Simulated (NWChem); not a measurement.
# Ionisation of hexafluorobenzene (C$_{6}$F$_{6}$)

SMILES: Fc1c(F)c(F)c(F)c(F)c1F
```xyz
12

F      2.7130     0.0000     0.0000
C      1.3941     0.0000     0.0000
C      0.6970     0.0000     1.2073
F      1.3565     0.0000     2.3495
C     -0.6970     0.0000     1.2073
F     -1.3565     0.0000     2.3495
C     -1.3941     0.0000     0.0000
F     -2.7130     0.0000     0.0000
C     -0.6970     0.0000    -1.2073
F     -1.3565     0.0000    -2.3495
C      0.6970     0.0000    -1.2073
F      1.3565     0.0000    -2.3495
```
Charge 0, spin multiplicity 1.

Program: NWChem. Structure: optimised with PBE0/def2-SVP, held to D2h symmetry and with no frequency check, so it may be a saddle point.

Basis set: def2-SVP. The species with one electron less has spin multiplicity 2 and keeps the geometry of the parent. Δ marks differences of total energies (open shells unrestricted). −ε marks an orbital energy of the parent. That orbital need not have the symmetry of the hole or added electron in the Δ rows.

The correlated methods keep 12 core orbitals frozen. The stability of the SCF solutions was not checked.

Problem. One of these methods gave a first vertical ionisation energy of 9.83 eV. Which?
(A) −ε(HOMO) of M06-2X
(B) ΔB2PLYP
(C) −ε(HOMO) of HF
(D) ΔM06-2X

Solution. B, ΔB2PLYP. The others give 9.08 (−ε(HOMO) of M06-2X), 10.26 (ΔM06-2X), 10.68 (−ε(HOMO) of HF).
